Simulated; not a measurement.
# AlHBr (SMILES [AlH][Br]): levels of theory compared

Wanted: a comparison of 3 runs (U-wB97M-V/STO-3G, U-wB97X/STO-3G, UHSE06/STO-3G) of AlHBr. 

The results are computed with an electronic-structure code.

59 further runs of the same task are left out: 10 that didn't finish, 49 set aside as unsound or not needed.

### 1 The structure to begin with

AlHBr: 3 atoms, total charge 0, spin state doublet. As SMILES, `[AlH][Br]`. The Br2–Al1 distance was set to 2.844 Å, away from the relaxed value.

Bond lengths: Al1–Br2 2.844 Å, Al1–H3 1.602 Å. Angles: Br2–Al1–H3 115.7°.

### 2 A single-point energy at U-wB97M-V/STO-3G (run 1)

molecule.yaml reads:

```yaml
crystal:
  periodic: [false, false, false]
  atoms:
    - {symbol: Al, position_ang: [-0.766959, -0.787136, -0.516626]}
    - {symbol: Br, position_ang: [1.584500, 0.008600, 0.871100]}
    - {symbol: H, position_ang: [-1.769159, 0.395464, -0.922826]}
basis:
  gaussian:
    orbitals: STO-3G
magnetization:
  spin_polarized: true
  initial_magnetization: 1
hamiltonian:
  xc: {name: wB97M-V}
accuracy: high
```

On the command line:

```bash
$ dft run molecule.yaml --threads 1 --pin off --max-ram 2610MiB --events-out events.jsonl --progress --plain --runs-dir runs
```

Output:

```text
Warning: RAYON_NUM_THREADS=1 ignored (pool sized by the plan → 1); use --threads N
Functional definition: wB97M-V
  name "wB97M-V"
  parameter omega = 0.3/bohr
  parameter cx = 0.15
  parameter cx01 = 1.007
  parameter cx10 = 0.259
  parameter css00 = 0.443
  parameter css04 = -1.437
  parameter css10 = -4.535
  parameter css20 = -3.390
  parameter css43 = 4.278
  parameter cos00 = 1.000
  parameter cos10 = 1.358
  parameter cos20 = 2.924
  parameter cos21 = -8.812
  parameter cos60 = -1.390
  parameter cos61 = 9.142
  parameter b = 6.0
  parameter c = 0.01
  gx(w, u) = 1 - cx + cx01*u + cx10*w
  gss(w, u) = css00 + css04*u^4 + css10*w + css20*w^2 + css43*w^4*u^3
  gos(w, u) = cos00 + cos10*w + (cos20 + cos21*u)*w^2 + (cos60 + cos61*u)*w^6
  exchange = spin_sum(e_x_unif_sr(omega)*gx(b97_w, b97_u_x)) + cx*exact_x_sr(omega) + exact_x_lr(omega)
  correlation = spin_sum(e_c_pw_mod_same_spin*gss(b97_w, b97_u_same))
      + integral(e_c_pw_mod_opposite_spin*gos(b97_w_opposite, b97_u_opposite)) + vv10(b, c)
370 factors; integrals over basis functions are off by at most 1.1e-8 eV
121 factors; integrals over basis functions are off by at most 1.0e-9 eV
mean field evaluation 1: about -75812.6233 eV, gradient 1.1e1 eV
mean field evaluation 2: about -75814.6466 eV, gradient 4.9e0 eV
mean field evaluation 4: about -75814.9364 eV, gradient 4.0e-1 eV
mean field evaluation 8: about -75814.9240 eV, gradient 2.6e-2 eV
mean field evaluation 16: about -75814.9241 eV, gradient 8.3e-5 eV
mean field -75814.92406472 eV, -2786.1470701772 hartree, gradient 2.8e-8 eV, S^2 0.758945; 0 other end points of the search recorded, 0 dependent functions left out
reference -75814.92406694 eV, -2786.1470702588 hartree; 25, 24 occupied and 3, 4 virtual orbitals, 370 factors
Total energy: -75814.92406694 eV, -2786.1470702588 hartree
```

Wall time 26 s (1 thread of Arm Neoverse V1, shared host); peak memory 0.5 GiB.

### 3 A single-point energy at U-wB97X/STO-3G (run 2)

job.yaml reads:

```yaml
crystal:
  periodic: [false, false, false]
  atoms:
    - {symbol: Al, position_ang: [-0.766959, -0.787136, -0.516626]}
    - {symbol: Br, position_ang: [1.584500, 0.008600, 0.871100]}
    - {symbol: H, position_ang: [-1.769159, 0.395464, -0.922826]}
basis:
  gaussian: {orbitals: STO-3G}
hamiltonian: {xc: {name: wB97X}}
accuracy: high
magnetization: {spin_polarized: true, initial_magnetization: 1}
```

On the command line:

```bash
$ dft run job.yaml --threads 1 --pin off --max-ram 2610MiB --events-out events.jsonl --progress --plain --runs-dir runs
```

Output:

```text
Warning: RAYON_NUM_THREADS=1 ignored (pool sized by the plan → 1); use --threads N
Functional definition: wB97X
  name "wB97X"
  parameter omega = 0.3/bohr
  parameter cx = 0.157706
  parameter cx1 = 0.726479
  parameter cx2 = 1.04760
  parameter cx3 = -5.70635
  parameter cx4 = 13.2794
  parameter css1 = -4.33879
  parameter css2 = 18.2308
  parameter css3 = -31.7430
  parameter css4 = 17.2901
  parameter cos1 = 2.37031
  parameter cos2 = -11.3995
  parameter cos3 = 6.58405
  parameter cos4 = -3.78132
  exchange = spin_sum(e_x_unif_sr(omega)*poly(b97_u_x, 1 - cx, cx1, cx2, cx3, cx4)) + cx*exact_x_sr(omega)
      + exact_x_lr(omega)
  correlation = spin_sum(e_c_pw_same_spin*poly(b97_u_same, 1, css1, css2, css3, css4))
      + integral(e_c_pw_opposite_spin*poly(b97_u_opposite, 1, cos1, cos2, cos3, cos4))
370 factors; integrals over basis functions are off by at most 1.1e-8 eV
121 factors; integrals over basis functions are off by at most 1.0e-9 eV
mean field evaluation 1: about -75810.8960 eV, gradient 1.1e1 eV
mean field evaluation 2: about -75812.9761 eV, gradient 4.8e0 eV
mean field evaluation 4: about -75813.2612 eV, gradient 4.3e-1 eV
mean field evaluation 8: about -75813.2499 eV, gradient 3.0e-2 eV
mean field evaluation 16: about -75813.2499 eV, gradient 2.7e-5 eV
mean field -75813.24994604 eV, -2786.0855474505 hartree, gradient 4.2e-8 eV, S^2 0.763115; 0 other end points of the search recorded, 0 dependent functions left out
reference -75813.24994471 eV, -2786.0855474015 hartree; 25, 24 occupied and 3, 4 virtual orbitals, 370 factors
Total energy: -75813.24994471 eV, -2786.0855474015 hartree
```

Wall time 11 s (1 thread of Arm Neoverse V1, shared host); peak memory 0.4 GiB.

### 4 A single-point energy at UHSE06/STO-3G (run 3)

run.yaml reads:

```yaml
crystal:
  periodic: [false, false, false]
  atoms:
    - symbol: Al
      position_ang: [-0.766959, -0.787136, -0.516626]
    - symbol: Br
      position_ang: [1.584500, 0.008600, 0.871100]
    - symbol: H
      position_ang: [-1.769159, 0.395464, -0.922826]
basis:
  gaussian: {orbitals: STO-3G}
hamiltonian: {xc: hse06}
magnetization: {spin_polarized: true, initial_magnetization: 1}
accuracy: high
```

On the command line:

```bash
$ dft run run.yaml --threads 1 --pin off --max-ram 2610MiB --events-out events.jsonl --progress --plain --runs-dir runs
```

Output:

```text
Warning: RAYON_NUM_THREADS=1 ignored (pool sized by the plan → 1); use --threads N
Functional definition: HSE06
  name "HSE06"
  parameter a = 0.25
  parameter omega = 0.11/bohr
  exchange = pbe_x - a*pbe_x_sr(omega) + a*exact_x_sr(omega)
  correlation = pbe_c
370 factors; integrals over basis functions are off by at most 1.1e-8 eV
56 factors; integrals over basis functions are off by at most 1.7e-9 eV
mean field evaluation 1: about -75800.0834 eV, gradient 1.3e1 eV
mean field evaluation 2: about -75754.9758 eV, gradient 7.1e1 eV
mean field evaluation 4: about -75802.5676 eV, gradient 1.6e0 eV
mean field evaluation 8: about -75802.6033 eV, gradient 3.1e-2 eV
mean field evaluation 16: about -75802.6033 eV, gradient 5.0e-6 eV
mean field -75802.60330951 eV, -2785.6942907745 hartree, gradient 1.5e-8 eV, S^2 0.757238; 0 other end points of the search recorded, 0 dependent functions left out
reference -75802.60331125 eV, -2785.6942908384 hartree; 25, 24 occupied and 3, 4 virtual orbitals, 370 factors
Total energy: -75802.60331125 eV, -2785.6942908384 hartree
```

Run time: 2.9 s. Hardware: 1 thread of Arm Neoverse V1, shared host; peak memory 0.14 GiB.

### 5 All runs side by side

```
run             level   energy (Eh)   ⟨S²⟩  wall time
  1  U-wB97M-V/STO-3G  -2786.147070  0.759       26 s
  2    U-wB97X/STO-3G  -2786.085547  0.763       11 s
  3     UHSE06/STO-3G  -2785.694291  0.757      2.9 s
```

### 6 What came out

```
           quantity           value
run 3: total energy  -2785.69429 Eh
        run 3: ⟨S²⟩           0.757
```

What this shows: Totals of different functionals can't be ranked against each other. In runs 1, 2, 3 the basis is minimal, so the values are rough. All runs together took 39 s, the longest 26 s.
